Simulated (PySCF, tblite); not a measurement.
# CH10Ge2N2: geometry, infrared bands and NMR shifts

What infrared bands and NMR shifts should CH10Ge2N2 (`[NH2][GeH2][CH2][NH][GeH3]`) show?

Programs: tblite 0.8.0 and PySCF 2.14.0, with density-fitted response routines of our own. Each step states its level of theory. These are calculated values for one molecule in the gas phase, unless marked as measured. Atoms are numbered from 0 throughout.

## Step 1: Starting geometry

15 atoms, charge 0, multiplicity 1; geometry from: force field or distance geometry start.

Bonds of the start (Å): N0–Ge1 1.86, Ge1–C2 1.94, C2–N3 1.41, N3–Ge4 1.87, N0–H5 1.06, N0–H6 1.05, Ge1–H7 1.52, Ge1–H8 1.58, C2–H9 1.12, C2–H10 1.10, N3–H11 1.04, Ge4–H12 1.57, Ge4–H13 1.55, Ge4–H14 1.56.

## Step 2: Optimising the geometry with GFN2-xTB

Job settings and geometry (Å):

```
{"job": {"kind": "relax", "xc": "GFN2-xTB", "basis": "xTB"}, "charge": 0, "multiplicity": 1}
N     -2.949100     0.817800    -0.222500
Ge    -1.794200    -0.642800    -0.256000
C      0.003100     0.069900    -0.073300
N      1.033000    -0.823300    -0.438200
Ge     2.665300     0.053200    -0.189900
H     -2.713300     1.355500     0.662300
H     -2.626800     1.454000    -0.994000
H     -2.044700    -1.400900    -1.552000
H     -2.053400    -1.515600     1.033100
H      0.037900     0.964800    -0.743400
H      0.113000     0.415200     0.969500
H      1.023000    -1.751700     0.022000
H      2.356700     1.527500     0.268000
H      3.490400     0.081400    -1.506800
H      3.454800    -0.597000     0.988000
```

Launch:

```bash
$ OMP_NUM_THREADS=1 python probes_run.py task.json out
```

The driver reads the jobs from task.json and runs them one after another.

The program printed:

```text
step      E/eV     max force
  0    -459.57788    2.208
  1    -459.75056    0.942
  2    -459.83068    0.732
  3    -459.87763    0.507
  4    -459.89886    0.510
  5    -459.91382    0.343
  6    -459.92600    0.349
  7    -459.93792    0.279
  8    -459.95175    0.489
  9    -459.96698    0.507
 10    -459.97932    0.315
 11    -459.98670    0.216
 12    -459.99273    0.234
 13    -460.00001    0.228
 14    -460.00736    0.237
 15    -460.01331    0.209
 16    -460.01769    0.167
 17    -460.02159    0.174
 18    -460.02603    0.167
 19    -460.03054    0.163
 20    -460.03397    0.125
 21    -460.03654    0.140
 22    -460.03927    0.144
 23    -460.04274    0.166
 24    -460.04678    0.168
 25    -460.05063    0.192
 26    -460.05386    0.147
 27    -460.05691    0.146
 28    -460.06058    0.159
 29    -460.06485    0.173
 30    -460.06906    0.188
 31    -460.07317    0.196
 32    -460.07762    0.263
 33    -460.08266    0.238
 34    -460.08797    0.197
 35    -460.09252    0.178
 36    -460.09602    0.128
 37    -460.09878    0.117
 38    -460.10085    0.104
 39    -460.10238    0.110
 40    -460.10371    0.116
 41    -460.10519    0.119
 42    -460.10701    0.114
 43    -460.10887    0.131
 44    -460.11021    0.066
 45    -460.11098    0.084
 46    -460.11161    0.076
 47    -460.11227    0.071
 48    -460.11308    0.075
 49    -460.11369    0.061
 50    -460.11435    0.061
 51    -460.11484    0.047
 52    -460.11521    0.041
 53    -460.11551    0.043
 54    -460.11582    0.047
 55    -460.11609    0.040
 56    -460.11627    0.034
 57    -460.11641    0.037
 58    -460.11658    0.039
 59    -460.11688    0.055
 60    -460.11728    0.059
 61    -460.11762    0.045
 62    -460.11786    0.049
 63    -460.11812    0.050
 64    -460.11864    0.081
 65    -460.11982    0.136
 66    -460.12209    0.178
 67    -460.12464    0.184
 68    -460.12783    0.152
 69    -460.13061    0.140
 70    -460.13228    0.199
 71    -460.13534    0.181
 72    -460.13961    0.186
 73    -460.14373    0.137
 74    -460.14656    0.150
 75    -460.14815    0.096
 76    -460.14882    0.194
 77    -460.15040    0.135
 78    -460.15156    0.119
 79    -460.15382    0.095
 80    -460.15501    0.068
 81    -460.15610    0.084
 82    -460.15666    0.083
 83    -460.15731    0.071
 84    -460.15851    0.065
 85    -460.15910    0.066
 86    -460.16003    0.073
 87    -460.16143    0.090
 88    -460.16347    0.084
 89    -460.16542    0.072
 90    -460.16665    0.152
 91    -460.16818    0.179
 92    -460.17014    0.218
 93    -460.17316    0.482
 94    -460.18133    0.252
 95    -460.18895    0.340
 96    -460.19772    0.381
 97    -460.20633    0.189
 98    -460.21103    0.226
 99    -460.21381    0.343
100    -460.21787    0.246
101    -460.22224    0.176
102    -460.22442    0.069
103    -460.22595    0.066
104    -460.22657    0.065
105    -460.22746    0.074
106    -460.22832    0.075
107    -460.22910    0.071
108    -460.22983    0.066
109    -460.23034    0.050
110    -460.23062    0.043
111    -460.23085    0.050
112    -460.23116    0.052
113    -460.23166    0.061
114    -460.23230    0.077
115    -460.23292    0.060
116    -460.23338    0.056
117    -460.23378    0.061
118    -460.23434    0.070
119    -460.23523    0.099
120    -460.23658    0.104
121    -460.23833    0.123
122    -460.24034    0.139
123    -460.24241    0.151
124    -460.24428    0.116
125    -460.24579    0.095
126    -460.24698    0.134
127    -460.24806    0.102
128    -460.24948    0.112
129    -460.25248    0.108
130    -460.25428    0.124
131    -460.25604    0.079
132    -460.25663    0.071
133    -460.25703    0.052
134    -460.25736    0.040
135    -460.25780    0.067
136    -460.25808    0.066
137    -460.25835    0.035
138    -460.25847    0.022
139    -460.25852    0.014
140    -460.25855    0.014
141    -460.25859    0.015
142    -460.25863    0.018
143    -460.25868    0.019
144    -460.25876    0.022
145    -460.25887    0.031
146    -460.25901    0.034
147    -460.25915    0.036
148    -460.25929    0.042
149    -460.25943    0.038
150    -460.25957    0.028
151    -460.25970    0.020
152    -460.25979    0.016
153    -460.25983    0.016
154    -460.25986    0.018
155    -460.25991    0.015
156    -460.25997    0.018
157    -460.26003    0.021
158    -460.26009    0.019
159    -460.26015    0.021
160    -460.26021    0.019
161    -460.26026    0.016
162    -460.26029    0.010
```

Relaxation path: (not every step is listed)

```
step  energy from step 0 (eV)  largest force (eV/Å)
   0                   0.0000                2.2077
   1                  -0.1727                0.9418
   2                  -0.2528                0.7319
   3                  -0.2998                0.5072
   4                  -0.3210                0.5101
   5                  -0.3359                0.3433
   6                  -0.3481                0.3486
   7                  -0.3600                0.2791
   8                  -0.3739                0.4887
  22                  -0.4614                0.1436
  36                  -0.5181                0.1276
  50                  -0.5365                0.0607
  64                  -0.5408                0.0812
  78                  -0.5737                0.1194
  92                  -0.5923                0.2185
 106                  -0.6504                0.0749
 120                  -0.6587                0.1042
 134                  -0.6795                0.0396
 148                  -0.6814                0.0418
 157                  -0.6821                0.0208
 158                  -0.6822                0.0193
 159                  -0.6823                0.0209
 160                  -0.6823                0.0195
 161                  -0.6824                0.0158
 162                  -0.6824                0.0096
```

Close pairs (by a distance rule), those that changed most:

```
   bond  before (Å)  after (Å)  change (Å)
Ge4–H12       1.574      1.495      -0.080
 Ge1–C2       1.942      2.015      +0.073
 Ge1–H8       1.578      1.510      -0.068
Ge4–H14       1.560      1.492      -0.068
 N3–Ge4       1.869      1.809      -0.061
  N0–H5       1.062      1.011      -0.051
Ge4–H13       1.554      1.509      -0.046
 N0–Ge1       1.862      1.818      -0.045
```

The end geometry stands in the next job.

## Step 3: Infrared spectrum with GFN2-xTB

Job settings and geometry (Å):

```
{"job": {"kind": "ir", "xc": "GFN2-xTB", "basis": "xTB"}, "charge": 0, "multiplicity": 1}
N     -3.040919     0.376743    -0.477623
Ge    -1.377488    -0.353220    -0.539823
C      0.048621     0.631946     0.487487
N      1.249405    -0.109466     0.810371
Ge     2.563447    -0.370281    -0.404709
H     -3.451830     0.461178     0.442129
H     -3.159834     1.261667    -0.950875
H     -1.073663    -0.490216    -2.009105
H     -1.543752    -1.742671     0.027699
H      0.342776     1.516431    -0.084477
H     -0.404192     0.993811     1.421114
H      1.021913    -0.925461     1.364671
H      2.950343     0.994834    -0.874287
H      2.204130    -1.212951    -1.603218
H      3.666629    -1.024356     0.357422
```

The program printed:

```text
mode    cm-1     km/mol
  1      25.4      0.31
  2      47.4      1.54
  3     107.0      7.16
  4     128.3      5.30
  5     164.7     38.07
  6     202.6      2.57
  7     286.5      0.68
  8     382.8     36.66
  9     502.9     46.52
 10     525.0     25.08
 11     545.3    383.00
 12     561.4    115.16
 13     571.0     71.09
 14     590.9     27.20
 15     644.0    155.08
 16     656.5    119.51
 17     713.4    377.25
 18     771.1    132.71
 19     802.2     52.19
 20     810.2      5.88
 21     816.7     71.14
 22     825.6    364.36
 23     852.3    134.34
 24    1095.8     63.39
 25    1129.9     52.96
 26    1250.2      8.52
 27    1339.0     37.40
 28    1453.1      0.93
 29    1500.7     29.55
 30    1902.0     70.98
 31    1914.6    435.47
 32    1974.3    530.09
 33    2025.3    380.24
 34    2085.4    482.67
 35    2858.0     76.15
 36    2929.0     43.23
 37    3379.1      5.18
 38    3417.4      2.41
 39    3441.7      2.78
```

The strongest bands and the atoms that carry them (share of the mass-weighted mode):

| cm⁻¹ | km/mol | atoms |
| --- | --- | --- |
| 545 | 383.0 | N0 25 %, H13 19 %, N3 15 %, H5 11 % |
| 644 | 155.1 | N0 31 %, H6 17 %, Ge1 16 %, H5 14 % |
| 713 | 377.2 | H8 43 %, H7 26 %, N0 12 % |
| 826 | 364.4 | H8 29 %, H7 24 %, H14 23 %, H13 13 % |
| 1915 | 435.5 | H13 68 %, H8 19 % |
| 1974 | 530.1 | H7 61 %, H8 36 % |
| 2025 | 380.2 | H12 62 %, H14 30 % |
| 2085 | 482.7 | H14 65 %, H12 33 % |

## Step 4: Shielding tensors: PBE0/pcSseg-1

Same as in step 3 but for these lines:

```diff
@@ -1,2 +1,2 @@
-{"job": {"kind": "ir", "xc": "GFN2-xTB", "basis": "xTB"}, "charge": 0, "multiplicity": 1}
+{"job": {"kind": "nmr", "xc": "PBE0", "basis": "pcSseg-1"}, "charge": 0, "multiplicity": 1}
 N     -3.040919     0.376743    -0.477623
```

Method: GIAO PBE0/pcSseg-1 NMR shielding, non-relativistic, gas phase.

The program printed:

```text
coarse grid: 54976 points
cycle   1  E = -4306.3282005007  dE = -1.044e+00  |g| = 1.270e+00  |ddm| = 3.588e+00
cycle   2  E = -4306.2278156557  dE =  1.004e-01  |g| = 1.386e+00  |ddm| = 1.388e+00
cycle   3  E = -4306.4481866527  dE = -2.204e-01  |g| = 1.964e-01  |ddm| = 9.731e-01
cycle   4  E = -4306.4554790706  dE = -7.292e-03  |g| = 7.197e-02  |ddm| = 1.912e-01
cycle   5  E = -4306.4563189608  dE = -8.399e-04  |g| = 1.052e-02  |ddm| = 5.630e-02
cycle   6  E = -4306.4563394773  dE = -2.052e-05  |g| = 4.241e-03  |ddm| = 1.106e-02
cycle   7  E = -4306.4563428821  dE = -3.405e-06  |g| = 8.750e-04  |ddm| = 3.991e-03
final grid: 112992 points
cycle   8  E = -4306.4563365405  dE =  1.190e-07  |g| = 1.226e-03  |ddm| = 2.211e-03
cycle   9  E = -4306.4563360485  dE =  4.920e-07  |g| = 1.946e-03  |ddm| = 2.901e-03
cycle  10  E = -4306.4563368733  dE = -8.248e-07  |g| = 1.150e-04  |ddm| = 1.751e-03
cycle  11  E = -4306.4563368761  dE = -2.825e-09  |g| = 2.749e-05  |ddm| = 1.130e-04
cycle  12  E = -4306.4563368762  dE = -1.392e-10  |g| = 3.130e-06  |ddm| = 1.789e-05
converged SCF energy = -4306.4563368762

GIAO shielding tensors (ppm)
atom      isotropic    diamagn.    paramagn.     s11        s22        s33       span
  0 N      266.566     318.539     -51.973    240.037    264.899    294.762     54.725
  1 Ge    1409.854    2757.328   -1347.474   1281.021   1412.258   1536.284    255.263
  2 C      142.791     248.405    -105.614    106.151    137.807    184.414     78.264
  3 N      257.621     324.378     -66.756    216.443    252.751    303.670     87.227
  4 Ge    1467.750    2756.143   -1288.393   1339.158   1400.785   1663.308    324.150
  5 H       32.035      31.366       0.669     23.642     28.092     44.370     20.727
  6 H       32.053      31.308       0.745     23.606     27.669     44.885     21.280
  7 H       27.017      30.145      -3.128     19.674     23.950     37.426     17.752
  8 H       27.477      30.276      -2.799     20.504     24.081     37.845     17.341
  9 H       28.807      32.222      -3.415     23.847     29.778     32.796      8.948
 10 H       28.513      31.258      -2.744     22.089     28.995     34.456     12.366
 11 H       32.340      34.401      -2.061     22.073     32.371     42.576     20.502
 12 H       27.593      29.295      -1.703     21.267     23.095     38.416     17.150
 13 H       26.976      29.211      -2.235     19.278     23.531     38.118     18.840
 14 H       27.567      28.645      -1.078     20.640     22.613     39.447     18.808
```

It took 61 s on 1 thread of Arm Neoverse V1, shared host; peak memory 0.76 GiB.

Shifts follow as δ = σ(reference) − σ, with reference shieldings (ppm) from runs at the same level and on the same kind of geometry: 1H TMS 31.72, 13C TMS 186.9, 15N NH3 267.7, 73Ge GeMe4 1331. The references are single molecules in the gas phase, so shifts against H2O, NH3, PH3, H3PO4 or CFCl3 are not on the usual liquid scales and can be off by tens of ppm. Atoms listed in one row are averaged.

```
        atoms                                environment  σ (ppm)  δ (ppm)
           C2                 sp3 CH2 bonded to Ge and N    142.8     44.1
       H7, H8     hydrogen on a germanium bonded to C, N    27.25     4.47
H12, H13, H14        hydrogen on a germanium bonded to N    27.38     4.34
      H9, H10  hydrogen on an sp3 CH2 bonded to Ge and N    28.66     3.06
       H5, H6        hydrogen on a nitrogen bonded to Ge    32.04    -0.33
          H11     hydrogen on a nitrogen bonded to C, Ge    32.34    -0.62
           N3                nitrogen bonded to C, Ge, H    257.6     10.1
           N0                 nitrogen bonded to Ge, 2 H    266.6      1.2
          Ge1              germanium bonded to C, N, 2 H     1410      -79
          Ge4                 germanium bonded to N, 3 H     1468     -137
```

The run also stored atomic charges by several schemes (e):

```
atoms  Mulliken    IAO  Hirshfeld  ESP fit
   N0     -0.67  -0.80      -0.33    -1.00
  Ge1      0.53   0.72       0.36     0.64
   C2     -0.25  -0.40      -0.11    -0.23
   N3     -0.71  -0.63      -0.25    -0.62
  Ge4      0.43   0.62       0.34     0.33
```

Mayer bond orders: N0–Ge1 0.97, Ge1–C2 0.88, C2–N3 0.93, N3–Ge4 0.91.

## Step 5: Summary of results

| quantity | value |
| --- | --- |
| strongest single infrared mode (GFN2-xTB) | 1974 cm⁻¹, 530 km/mol |
| zero-point energy (GFN2-xTB) | 64.7 kcal/mol |
| 13C shifts against TMS (PBE0/pcSseg-1) | 44.1 ppm |
| 1H shifts against TMS (PBE0/pcSseg-1, means over atoms taken as alike) | 4.47, 4.34, 3.06, -0.33, -0.62 ppm |
| 15N shifts against NH3 (PBE0/pcSseg-1) | 10.1, 1.2 ppm |
| 73Ge shifts against GeMe4 (PBE0/pcSseg-1) | -79, -137 ppm |

**Reading.** Relaxing lowered the energy by 0.682 eV in 162 steps; the close pair that moved most is Ge4–H12, from 1.574 to 1.495 Å. All 39 modes are real, so the xTB geometry is a minimum. The strongest single mode, at 1974 cm⁻¹, moves mainly H7 and H8. Unscaled tight-binding wavenumbers are off by several per cent, some by more. Its intensities can rank the bands wrongly. At PBE0/pcSseg-1: Shielding is most anisotropic at Ge4 (span 324 ppm, paramagnetic term -1288 ppm). Spin-orbit coupling is left out, which matters for shieldings and couplings at and beside the heavy atoms.
